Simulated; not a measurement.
# CSeO (carbonyl selenide): RPA@PBE/STO-3G

Aim: the energy change on altering one bond length of CSeO (carbonyl selenide) at RPA@PBE/STO-3G, from 2 runs. 

The calculation is run with an electronic-structure code.

46 further runs of the same task are left out: 5 that didn't finish, 41 set aside as unsound or not needed.

### 1 The molecule

The species is CSeO (3 atoms), meant as a singlet with charge 0. SMILES: `O=C=[Se]`. The shape is that of a PBE0-D4/def2-TZVP optimisation.

Bond lengths: O1–C2 1.149 Å, C2–Se3 1.707 Å. Angles: O1–C2–Se3 180.0°.

### 2 A single-point energy at RPA@PBE/STO-3G

The input, run.yaml:

```yaml
crystal:
  periodic: [false, false, false]
  atoms:
    - symbol: O
      position_ang: [-0.819960, 0.994920, -0.346520]
    - symbol: C
      position_ang: [-0.114120, 0.138480, -0.048230]
    - symbol: Se
      position_ang: [0.934090, -1.133390, 0.394750]
basis:
  gaussian: {orbitals: STO-3G}
hamiltonian: {xc: pbe}
correlation: {method: rpa, frozen_orbitals: {C: 1, O: 1, Se: 9}}
accuracy: high
```

Run with:

```console
$ dft run run.yaml --threads 1 --pin off --max-ram 3480MiB --events-out events.jsonl --progress --plain --runs-dir runs
```

Log:

```text
Warning: RAYON_NUM_THREADS=1 ignored (pool sized by the plan → 1); use --threads N
Functional definition: PBE
  name "PBE"
  parameter kappa = 0.804
  parameter beta = 0.06672455060314922
  exchange = pbe_x(kappa = kappa, mu = beta*pi^2/3)
  correlation = pbe_c(beta = beta)
401 factors; integrals over basis functions are off by at most 1.9e-8 eV
mean field evaluation 1: about -67650.5263 eV, gradient 2.0e1 eV
mean field evaluation 2: about -67650.4716 eV, gradient 2.0e1 eV
mean field evaluation 4: about -67650.4451 eV, gradient 2.7e1 eV
mean field evaluation 8: about -67652.1273 eV, gradient 6.3e-2 eV
mean field evaluation 16: about -67652.1273 eV, gradient 9.0e-7 eV
mean field -67652.12729658 eV, -2486.1698218906 hartree, gradient 4.1e-9 eV, S^2 0.000000; 0 other end points of the search recorded, 0 dependent functions left out
11 core orbitals not correlated: weight in the atoms' cores, before any rotation towards them, 0.999 or more for the frozen orbitals, at most 0.000 for the correlated occupied ones
reference -67614.01023656 eV, -2484.7690457714 hartree; 13, 13 occupied and 4, 4 virtual orbitals, 401 factors
Total energy: -67621.30883300 eV, -2485.0372642435 hartree
```

Run time: 1.9 s. Hardware: 1 thread of Arm Neoverse V1, shared host; peak memory 0.095 GiB.

### 3 The distorted shape, same level

The input, in.yaml:

```yaml
crystal:
  periodic: [false, false, false]
  atoms:
    - symbol: O
      position_ang: [-1.082011, 1.312885, -0.457264]
    - symbol: C
      position_ang: [-0.376171, 0.456445, -0.158974]
    - symbol: Se
      position_ang: [0.934090, -1.133390, 0.394750]
basis:
  gaussian:
    orbitals: STO-3G
magnetization:
  spin_polarized: false
hamiltonian:
  xc: {name: PBE}
correlation:
  method: rpa
  frozen_orbitals: {C: 1, O: 1, Se: 9}
accuracy: high
```

Run with:

```console
$ dft run in.yaml --threads 1 --pin off --max-ram 3480MiB --events-out events.jsonl --progress --plain --runs-dir runs
```

Log, cut to the lines that bear on the results:

```text
Warning: RAYON_NUM_THREADS=1 ignored (pool sized by the plan → 1); use --threads N
[... 2 set-up lines as earlier in the session ...]
[...]
388 factors; integrals over basis functions are off by at most 1.9e-8 eV
[...]
mean field -67649.95522267 eV, -2486.0899996465 hartree, gradient 1.4e-8 eV, S^2 0.000000; 1 other end points of the search recorded, 0 dependent functions left out
11 core orbitals not correlated: weight in the atoms' cores, before any rotation towards them, 1.000 or more for the frozen orbitals, at most 0.000 for the correlated occupied ones
reference -67611.72406007 eV, -2484.6850303350 hartree; 13, 13 occupied and 4, 4 virtual orbitals, 388 factors
Total energy: -67619.64713340 eV, -2484.9761979096 hartree
```

Wall time 1.9 s (1 thread of Arm Neoverse V1, shared host); peak memory 0.096 GiB.

### 4 What came out

At RPA@PBE/STO-3G, 11 core orbitals frozen:

```
                                                          quantity           value
                                         first shape: total energy  -2485.03726 Eh
                     first shape: RPA correlation energy (valence)      -268.2 mEh
                                     distorted shape: total energy  -2484.97620 Eh
                 distorted shape: RPA correlation energy (valence)      -291.2 mEh
energy change with the C2–Se3 bond stretched from 1.707 to 2.133 Å        1.662 eV
```

**Reading.** With the C2–Se3 bond stretched from 1.707 to 2.133 Å the energy rises by 1.66 eV (160 kJ/mol). The first shape isn't relaxed at this level, so the change isn't measured from a minimum. The minimal basis adds a large error of its own.
